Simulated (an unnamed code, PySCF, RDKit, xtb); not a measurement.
# Isomers of C7H9S+, a sample narrowed down, part 2 of 2

A sample of isomers of C7H9S+ (charge +1) is drawn. Aim: find which of them has the lowest free energy at 298.15 K, then its properties. The sample is small against all isomers, and the most stable one of this formula need not be in it.

xtb, the unnamed code and PySCF; isolated molecules. The steps go on from the part before.

### Step 11. c355a at CCSD(T)/def2-SVP

Contents of input.yaml:

```yaml
basis:
  gaussian:
    orbitals: def2-SVP
crystal:
  periodic: [false, false, false]
  atoms:
    - symbol: C
      position_ang: [-0.558856, -1.621090, -0.766777]
    - symbol: C
      position_ang: [-0.974970, -0.141755, -0.943788]
    - symbol: C
      position_ang: [-0.668397, 0.653957, 0.286949]
    - symbol: C
      position_ang: [0.602036, 1.269490, 0.433549]
    - symbol: C
      position_ang: [0.995172, 1.984760, 1.553683]
    - symbol: C
      position_ang: [-1.418803, 1.414234, 2.523473]
    - symbol: C
      position_ang: [-1.627609, 0.742535, 1.329309]
    - symbol: S
      position_ang: [0.019497, 2.234995, 2.929349]
    - symbol: H
      position_ang: [0.528399, -1.716148, -0.576490]
    - symbol: H
      position_ang: [-1.100044, -2.096334, 0.075039]
    - symbol: H
      position_ang: [-0.797492, -2.182121, -1.690509]
    - symbol: H
      position_ang: [-2.061116, -0.085199, -1.160309]
    - symbol: H
      position_ang: [-0.437230, 0.293971, -1.810211]
    - symbol: H
      position_ang: [1.326855, 1.185519, -0.392138]
    - symbol: H
      position_ang: [1.990447, 2.453409, 1.626111]
    - symbol: H
      position_ang: [-2.192981, 1.464706, 3.306766]
    - symbol: H
      position_ang: [-2.606134, 0.256035, 1.187905]
total_charge: 1
correlation:
  method: ccsd_t
  frozen_orbitals: {H: 0, S: 5, C: 1}
```

Started as:

```bash
$ dft run input.yaml --threads 4 --pin off --max-ram 7830MiB --events-out events.jsonl --progress --plain --runs-dir runs
```

What it wrote, shortened:

```text
Warning: RAYON_NUM_THREADS=4 ignored (pool sized by the plan → 4); use --threads N
Functional definition: HF
  name "HF"
[...]
1656 factors; integrals over basis functions are off by at most 1.3e-3 eV
[...]
mean field -18157.48869112 eV, -667.2754018107 hartree, gradient 2.3e-6 eV, S^2 0.000000; 0 other end points of the search recorded, 0 dependent functions left out
12 core orbitals not correlated: weight in the atoms' cores, before any rotation towards them, 1.000 or more for the frozen orbitals, at most 0.000 for the correlated occupied ones
reference -18157.48869112 eV, -667.2754018107 hartree; 21, 21 occupied and 128, 128 virtual orbitals, 1656 factors
second order -28.88482437 eV of doubles, -0.00000000 eV of singles
cycle   1  -29.53131001 eV  change   -6.5e-1 eV  update   1.4e-1
[...]
cycle  10  -30.61000112 eV  change    2.4e-5 eV  update   3.2e-5
perturbative correction -1.34456054 eV, -0.0494116885 hartree
Total energy: -18189.44325278 eV, -668.4497102921 hartree
```

Wall time 58 s (4 threads of Arm Neoverse V1, shared host); peak memory 1.7 GiB.

For c836a, c698a the log finds that unrestricted Hartree-Fock orbitals lie lower, a sign to watch the closed-shell reference there.

### Step 12. The ranking

Energies in kcal/mol from c836a; G adds the thermal terms to the CCSD(T)/def2-SVP + MP2/def2-TZVPP - MP2/def2-SVP energy. The columns left of the relaxed level are at the tight-binding geometries.

| label | SMILES | spin | GFN2-xTB | HF/STO-3G | r2SCAN-D4/def2-SVP | PBE-D3(BJ)/def2-SVP | HF/def2-SVP | MP2/def2-SVP | CCSD(T)/def2-SVP + MP2/def2-TZVPP - MP2/def2-SVP | G | share at equilibrium | T1 |
| --- | --- | --- | --- | --- | --- | --- | --- | --- | --- | --- | --- | --- |
| c836a | CCc1cccc[s+]1 | singlet | 0.0 | 0.0 | 0.0 | 0.0 | 0.0 | 0.0 | 0.0 | 0.0 | 65.0 % | 0.015 |
| c355a | CCc1cc[s+]cc1 | singlet | -0.4 | -0.7 | 0.7 | 0.7 | 0.3 | 1.0 | 0.3 | 0.4 | 35.0 % | 0.015 |
| c698a | CSC1=CC=C[CH+]C1 | singlet | 7.2 | 17.3 | 9.9 | 9.3 | 11.7 | 19.6 | 15.3 | 14.1 | < 0.1 % | 0.019 |

Lowest found: c836a, `CCc1cccc[s+]1`, a singlet. Some bond lengths: C1–C2 1.543 Å, C2–C3 1.501 Å, C3–C4 1.402 Å, C4–C5 1.402 Å, C5–C6 1.411 Å, C6–C7 1.386 Å, C3–S8 1.718 Å, C7–S8 1.706 Å, C1–H9 1.108 Å, C1–H10 1.108 Å, C1–H11 1.107 Å, C2–H12 1.109 Å, C2–H13 1.111 Å, C4–H14 1.102 Å, C5–H15 1.101 Å, C6–H16 1.101 Å. Some angles: C1–C2–C3 112.1°, C2–C3–C4 123.3°, C2–C3–S8 115.5°, C4–C3–S8 121.2°, C3–C4–C5 124.3°, C4–C5–C6 123.3°, C5–C6–C7 122.2°, C6–C7–S8 123.9°, C3–S8–C7 105.0°, C1–C2–H12 110.2°.

```xyz
17

C     2.5645   -0.6045   -1.3244
C     1.1004   -0.2178   -1.6194
C     0.1283   -1.1931   -1.0210
C    -0.1832   -1.2290    0.3456
C    -1.0483   -2.1614    0.9347
C    -1.7041   -3.1776    0.2084
C    -1.5422   -3.3305   -1.1600
S    -0.5490   -2.3284   -2.1187
H     2.7638   -0.6504   -0.2356
H     2.8160   -1.5886   -1.7661
H     3.2390    0.1548   -1.7641
H     0.9384   -0.1403   -2.7142
H     0.8776    0.7825   -1.1906
H     0.2855   -0.4627    0.9840
H    -1.2274   -2.0945    2.0190
H    -2.3723   -3.8770    0.7339
H    -2.0593   -4.1182   -1.7325
```

### Step 13. Density, orbitals and dipole (PBE0/def2-SVPD)

Contents of input.yaml:

```yaml
crystal:
  periodic: [false, false, false]
  atoms:
    - {symbol: C, position_ang: [2.564493, -0.604528, -1.324398]}
    - {symbol: C, position_ang: [1.100400, -0.217824, -1.619408]}
    - {symbol: C, position_ang: [0.128275, -1.193079, -1.021027]}
    - {symbol: C, position_ang: [-0.183211, -1.229028, 0.345599]}
    - {symbol: C, position_ang: [-1.048289, -2.161359, 0.934672]}
    - {symbol: C, position_ang: [-1.704138, -3.177569, 0.208437]}
    - {symbol: C, position_ang: [-1.542204, -3.330479, -1.159967]}
    - {symbol: S, position_ang: [-0.549004, -2.328391, -2.118728]}
    - {symbol: H, position_ang: [2.763833, -0.650388, -0.235555]}
    - {symbol: H, position_ang: [2.816015, -1.588577, -1.766113]}
    - {symbol: H, position_ang: [3.238968, 0.154848, -1.764073]}
    - {symbol: H, position_ang: [0.938402, -0.140323, -2.714242]}
    - {symbol: H, position_ang: [0.877550, 0.782524, -1.190614]}
    - {symbol: H, position_ang: [0.285511, -0.462663, 0.983995]}
    - {symbol: H, position_ang: [-1.227391, -2.094516, 2.019012]}
    - {symbol: H, position_ang: [-2.372307, -3.876965, 0.733938]}
    - {symbol: H, position_ang: [-2.059286, -4.118175, -1.732537]}
basis:
  gaussian:
    orbitals: def2-SVPD
total_charge: 1
hamiltonian:
  xc: pbe0
output: {forces: true, orbitals: {seedname: orbitals}}
```

Started as:

```bash
$ dft run input.yaml --threads 4 --pin off --max-ram 7830MiB --events-out events.jsonl --progress --plain --runs-dir runs
```

What it wrote, shortened:

```text
Warning: RAYON_NUM_THREADS=4 ignored (pool sized by the plan → 4); use --threads N
Functional definition: PBE0
  name "PBE0"
[...]
2034 factors; their error is unknown
[...]
mean field -18213.17654195 eV, -669.3218925821 hartree, gradient 1.8e-5 eV, S^2 0.000000; 0 other end points of the search recorded, 0 dependent functions left out
[...]
reference -18213.17658819 eV, -669.3218942815 hartree; 33, 33 occupied and 206, 206 virtual orbitals, 2034 factors
[...]
Atom 12 at     0.877550     0.782524    -1.190614 Å, force     0.073786    -0.279081    -0.135605 eV/Å
Atom 13 at     0.285511    -0.462663     0.983995 Å, force    -0.138973    -0.231822    -0.186777 eV/Å
Atom 14 at    -1.227391    -2.094516     2.019012 Å, force     0.054520    -0.018580    -0.311431 eV/Å
Atom 15 at    -2.372307    -3.876965     0.733938 Å, force     0.197372     0.212216    -0.145348 eV/Å
Atom 16 at    -2.059286    -4.118175    -1.732537 Å, force     0.153999     0.238530     0.192063 eV/Å
Dipole moment:    -0.301359    -0.165591     0.266288 e Å
```

It took 9.3 s on 4 threads of Arm Neoverse V1, shared host; peak memory 0.91 GiB.

### Step 14. Electronic excitations (TD-PBE0/def2-SVPD)

An in-house driver calls PySCF's response routines at TD-PBE0/def2-SVPD; it has no typed input.

What it wrote:

```text
coarse grid: 14808 points
cycle   1  E = -669.2114118177  dE =  1.227e+00  |g| = 3.289e-01  |ddm| = 7.939e+00
cycle   2  E = -669.1862560695  dE =  2.516e-02  |g| = 4.477e-01  |ddm| = 2.102e+00
cycle   3  E = -669.2420704637  dE = -5.581e-02  |g| = 8.072e-02  |ddm| = 1.211e+00
cycle   4  E = -669.2436275078  dE = -1.557e-03  |g| = 4.162e-02  |ddm| = 2.865e-01
cycle   5  E = -669.2441150866  dE = -4.876e-04  |g| = 5.972e-03  |ddm| = 9.172e-02
cycle   6  E = -669.2441202653  dE = -5.179e-06  |g| = 3.905e-03  |ddm| = 2.101e-02
cycle   7  E = -669.2441246714  dE = -4.406e-06  |g| = 7.820e-04  |ddm| = 9.232e-03
final grid: 138552 points
cycle   8  E = -669.3219402960  dE = -2.690e-05  |g| = 9.266e-03  |ddm| = 1.586e-01
cycle   9  E = -669.3219132509  dE =  2.705e-05  |g| = 1.322e-02  |ddm| = 4.874e-02
cycle  10  E = -669.3219636247  dE = -5.037e-05  |g| = 1.448e-03  |ddm| = 3.385e-02
cycle  11  E = -669.3219642874  dE = -6.626e-07  |g| = 3.965e-04  |ddm| = 4.575e-03
cycle  12  E = -669.3219643270  dE = -3.962e-08  |g| = 1.272e-04  |ddm| = 1.150e-03
cycle  13  E = -669.3219643307  dE = -3.688e-09  |g| = 4.545e-05  |ddm| = 3.405e-04
cycle  14  E = -669.3219643311  dE = -4.366e-10  |g| = 2.119e-05  |ddm| = 1.318e-04
converged SCF energy = -669.3219643311

Static polarisability (au): isotropic 95.305, principal 62.157 98.858 124.900

Singlet excitations
state   eV       nm        f      main configurations
  1   4.5538    272.3   0.11656   H->L 0.92
  2   5.1995    238.5   0.00583   H-2->L 0.62, H-1->L 0.32
  3   5.4159    228.9   0.02638   H-1->L 0.43, H-2->L 0.28, H->L+1 0.21
  4   5.5333    224.1   0.00594   H-3->L 0.88
  5   5.8788    210.9   0.00394   H-4->L 0.93
  6   6.2316    199.0   0.02702   H-5->L 0.72, H-6->L 0.12, H-1->L+1 0.09
  7   6.4164    193.2   0.34757   H->L+1 0.62, H-1->L 0.18, H-2->L+1 0.09
  8   6.5237    190.1   0.19808   H-1->L+1 0.61, H-6->L 0.21

Triplet excitations (Tamm-Dancoff, eV): 3.2526 3.6409 4.2688
```

The roots found:

| excited state | energy (eV) | strength |
| --- | --- | --- |
| 1 | 4.554 | 0.1166 |
| 2 | 5.199 | 0.0058 |
| 3 | 5.416 | 0.0264 |
| 4 | 5.533 | 0.0059 |
| 5 | 5.879 | 0.0039 |
| 6 | 6.232 | 0.0270 |
| 7 | 6.416 | 0.3476 |
| 8 | 6.524 | 0.1981 |

### Step 15. NMR shieldings (GIAO PBE0/pcSseg-1)

An in-house driver calls PySCF's response routines at GIAO PBE0/pcSseg-1; it has no typed input.

What it wrote:

```text
coarse grid: 14808 points
cycle   1  E = -669.4815503000  dE =  1.301e+00  |g| = 3.404e-01  |ddm| = 3.950e+00
cycle   2  E = -669.4566575178  dE =  2.489e-02  |g| = 4.572e-01  |ddm| = 9.112e-01
cycle   3  E = -669.5125283183  dE = -5.587e-02  |g| = 8.200e-02  |ddm| = 5.168e-01
cycle   4  E = -669.5141331092  dE = -1.605e-03  |g| = 4.113e-02  |ddm| = 1.232e-01
cycle   5  E = -669.5145987627  dE = -4.657e-04  |g| = 5.625e-03  |ddm| = 3.916e-02
cycle   6  E = -669.5146028117  dE = -4.049e-06  |g| = 3.663e-03  |ddm| = 9.001e-03
cycle   7  E = -669.5146065610  dE = -3.749e-06  |g| = 8.333e-04  |ddm| = 4.076e-03
final grid: 138552 points
cycle   8  E = -669.5660279444  dE = -2.502e-05  |g| = 9.469e-03  |ddm| = 3.630e-02
cycle   9  E = -669.5660020204  dE =  2.592e-05  |g| = 1.344e-02  |ddm| = 2.297e-02
cycle  10  E = -669.5660512684  dE = -4.925e-05  |g| = 1.466e-03  |ddm| = 1.580e-02
cycle  11  E = -669.5660519183  dE = -6.499e-07  |g| = 4.010e-04  |ddm| = 2.039e-03
cycle  12  E = -669.5660519575  dE = -3.916e-08  |g| = 1.367e-04  |ddm| = 4.782e-04
cycle  13  E = -669.5660519616  dE = -4.162e-09  |g| = 4.564e-05  |ddm| = 1.433e-04
cycle  14  E = -669.5660519621  dE = -4.254e-10  |g| = 2.159e-05  |ddm| = 5.899e-05
converged SCF energy = -669.5660519621

GIAO shielding tensors (ppm)
atom      isotropic    diamagn.    paramagn.     s11        s22        s33       span
  0 C      159.124     245.484     -86.360    143.207    151.862    182.303     39.096
  1 C      144.100     246.786    -102.686    123.855    144.284    164.162     40.307
  2 C      -17.626     268.060    -285.686   -122.548    -87.530    157.199    279.747
  3 C       39.645     255.895    -216.250    -68.456     16.399    170.991    239.447
  4 C       25.729     254.681    -228.953    -82.588    -19.054    178.829    261.416
  5 C       41.797     252.764    -210.967    -69.897      9.729    185.558    255.455
  6 C       15.632     265.026    -249.393   -110.155     -7.259    164.310    274.465
  7 S      122.715    1056.454    -933.739   -157.261     -1.557    526.963    684.224
  8 H       29.432      28.787       0.645     24.667     28.640     34.989     10.321
  9 H       29.524      26.819       2.706     25.132     28.779     34.663      9.530
 10 H       28.741      25.993       2.748     24.536     25.193     36.495     11.959
 11 H       27.636      29.752      -2.116     22.750     27.980     32.177      9.427
 12 H       27.419      31.200      -3.780     23.664     25.771     32.823      9.158
 13 H       22.277      33.588     -11.311     18.199     21.101     27.531      9.332
 14 H       22.081      29.559      -7.478     18.505     22.033     25.704      7.199
 15 H       22.224      25.236      -3.011     18.517     22.886     25.269      6.753
 16 H       21.561      25.197      -3.636     18.217     20.567     25.900      7.682
```

Isotropic shieldings, averaged over atoms that the bond graph makes equivalent (absolute, not shifts):

| atoms | shielding (ppm) |
| --- | --- |
| C1 | 159.1 |
| C2 | 144.1 |
| C3 | -17.6 |
| C4 | 39.6 |
| C5 | 25.7 |
| C6 | 41.8 |
| C7 | 15.6 |
| S8 | 122.7 |
| H9, H10, H11 | 29.23 |
| H12, H13 | 27.53 |
| H14 | 22.28 |
| H15 | 22.08 |
| H16 | 22.22 |
| H17 | 21.56 |

### Step 16. One electron fewer at the same geometry (PBE0/def2-SVPD)

input.yaml, as its differences from that of step 13:

```diff
@@ -23,5 +23,7 @@
     orbitals: def2-SVPD
-total_charge: 1
+total_charge: 2
+magnetization:
+  spin_polarized: true
+  initial_magnetization: 1
 hamiltonian:
   xc: pbe0
-output: {forces: true, orbitals: {seedname: orbitals}}
```

Started as:

```bash
$ dft run input.yaml --threads 4 --pin off --max-ram 7830MiB --events-out events.jsonl --progress --plain --runs-dir runs
```

What it wrote, shortened:

```text
Warning: RAYON_NUM_THREADS=4 ignored (pool sized by the plan → 4); use --threads N
[... 2 set-up lines as earlier in the session ...]
[...]
2034 factors; their error is unknown
[...]
mean field -18198.49091604 eV, -668.7822057844 hartree, gradient 3.5e-5 eV, S^2 0.770777; 4 other end points of the search recorded, 0 dependent functions left out
reference -18198.49096567 eV, -668.7822076082 hartree; 33, 32 occupied and 206, 207 virtual orbitals, 2034 factors
Total energy: -18198.49096567 eV, -668.7822076082 hartree
```

Wall time 19 s (4 threads of Arm Neoverse V1, shared host); peak memory 1.1 GiB.

Difference from the parent: 14.69 eV.

### Step 17. One electron more at the same geometry (PBE0/def2-SVPD)

input.yaml, as its differences from that of step 16:

```diff
@@ -23,3 +23,2 @@
     orbitals: def2-SVPD
-total_charge: 2
 magnetization:
@@ -29 +28,3 @@
   xc: pbe0
+scf:
+  lower_state_search: off
```

Started as:

```bash
$ dft run input.yaml --threads 4 --pin off --max-ram 7830MiB --events-out events.jsonl --progress --plain --runs-dir runs
```

What it wrote, shortened:

```text
Warning: RAYON_NUM_THREADS=4 ignored (pool sized by the plan → 4); use --threads N
[... 2 set-up lines as earlier in the session ...]
[...]
2034 factors; their error is unknown
[...]
mean field -18218.99754707 eV, -669.5358105746 hartree, gradient 6.8e-6 eV, S^2 0.789666; 0 other end points of the search recorded, 0 dependent functions left out
reference -18218.99759308 eV, -669.5358122655 hartree; 34, 33 occupied and 205, 206 virtual orbitals, 2034 factors
Total energy: -18218.99759308 eV, -669.5358122655 hartree
Checks for a lower state left out: stability, starts, cluster_reference, orbital_swaps, neighbouring_geometries, increment
```

Run time: 8.7 s. Hardware: 4 threads of Arm Neoverse V1, shared host; peak memory 0.99 GiB.

Parent less the species with the added electron: 5.82 eV.

### Step 18. The triplet at the same geometry (PBE0/def2-SVPD)

Contents of input.yaml:

```yaml
crystal:
  periodic: [false, false, false]
  atoms:
    - symbol: C
      position_ang: [2.564493, -0.604528, -1.324398]
    - symbol: C
      position_ang: [1.100400, -0.217824, -1.619408]
    - symbol: C
      position_ang: [0.128275, -1.193079, -1.021027]
    - symbol: C
      position_ang: [-0.183211, -1.229028, 0.345599]
    - symbol: C
      position_ang: [-1.048289, -2.161359, 0.934672]
    - symbol: C
      position_ang: [-1.704138, -3.177569, 0.208437]
    - symbol: C
      position_ang: [-1.542204, -3.330479, -1.159967]
    - symbol: S
      position_ang: [-0.549004, -2.328391, -2.118728]
    - symbol: H
      position_ang: [2.763833, -0.650388, -0.235555]
    - symbol: H
      position_ang: [2.816015, -1.588577, -1.766113]
    - symbol: H
      position_ang: [3.238968, 0.154848, -1.764073]
    - symbol: H
      position_ang: [0.938402, -0.140323, -2.714242]
    - symbol: H
      position_ang: [0.877550, 0.782524, -1.190614]
    - symbol: H
      position_ang: [0.285511, -0.462663, 0.983995]
    - symbol: H
      position_ang: [-1.227391, -2.094516, 2.019012]
    - symbol: H
      position_ang: [-2.372307, -3.876965, 0.733938]
    - symbol: H
      position_ang: [-2.059286, -4.118175, -1.732537]
basis:
  gaussian: {orbitals: def2-SVPD}
total_charge: 1
magnetization: {spin_polarized: true, initial_magnetization: 2}
hamiltonian: {xc: {name: PBE0}}
```

Started as:

```bash
$ dft run input.yaml --threads 4 --pin off --max-ram 7830MiB --events-out events.jsonl --progress --plain --runs-dir runs
```

What it wrote, shortened:

```text
Warning: RAYON_NUM_THREADS=4 ignored (pool sized by the plan → 4); use --threads N
[... 2 set-up lines as earlier in the session ...]
[...]
2034 factors; their error is unknown
[...]
mean field -18209.89879417 eV, -669.2014375729 hartree, gradient 9.7e-6 eV, S^2 2.010593; 4 other end points of the search recorded, 0 dependent functions left out
reference -18209.89884024 eV, -669.2014392659 hartree; 34, 32 occupied and 205, 207 virtual orbitals, 2034 factors
Total energy: -18209.89884024 eV, -669.2014392659 hartree
```

Run time: 35 s. Hardware: 4 threads of Arm Neoverse V1, shared host; peak memory 1.6 GiB.

It lies 3.28 eV above the singlet.

### Step 19. Summary of results

The summary covers parts 1 to 2.

```
                                           quantity                                                                    value
                             lowest structure found                                                   CCc1cccc[s+]1, singlet
                                      next finalist                         CCc1cc[s+]cc1, singlet, 0.4 kcal/mol higher in G
          share at equilibrium, among the finalists                                                                   65.0 %
                                             funnel  25 starts, 23 minima at GFN2-xTB, 8 screening runs, 3 relaxed, 3 ranked
                       HOMO energy (PBE0/def2-SVPD)                                                                -12.92 eV
                       LUMO energy (PBE0/def2-SVPD)                                                                 -7.59 eV
                     HOMO–LUMO gap (PBE0/def2-SVPD)                                                                  5.34 eV
              lowest excitation (TD-PBE0/def2-SVPD)                                                      4.55 eV (f = 0.117)
       strongest of the states computed, same level                                                      6.42 eV (f = 0.348)
lowest triplet excitation, same level, Tamm-Dancoff                                                                  3.25 eV
                         vertical ionisation energy                                                                 14.69 eV
     vertical recombination energy (electron added)                                                                  5.82 eV
                      vertical triplet less singlet                                                                 +3.28 eV
```

**Reading.** `CCc1cccc[s+]1` comes out lowest. Its margin of 0.4 kcal/mol is inside the likely error of CCSD(T)/def2-SVP + MP2/def2-TZVPP - MP2/def2-SVP with harmonic terms (about 1.5 kcal/mol), so the order of the first two is not settled. r2SCAN-D4/def2-SVP, PBE-D3(BJ)/def2-SVP, HF/def2-SVP and MP2/def2-SVP already put its bonding pattern lowest among the structures in one piece; GFN2-xTB and HF/STO-3G favour the singlet CCc1cc[s+]cc1. The search is not exhaustive (a finite list of starts, one conformer a finalist), so a lower isomer can't be ruled out. Only 11 drawn patterns were tried, so whole families of isomers are missing, and the result ranks this sample alone.
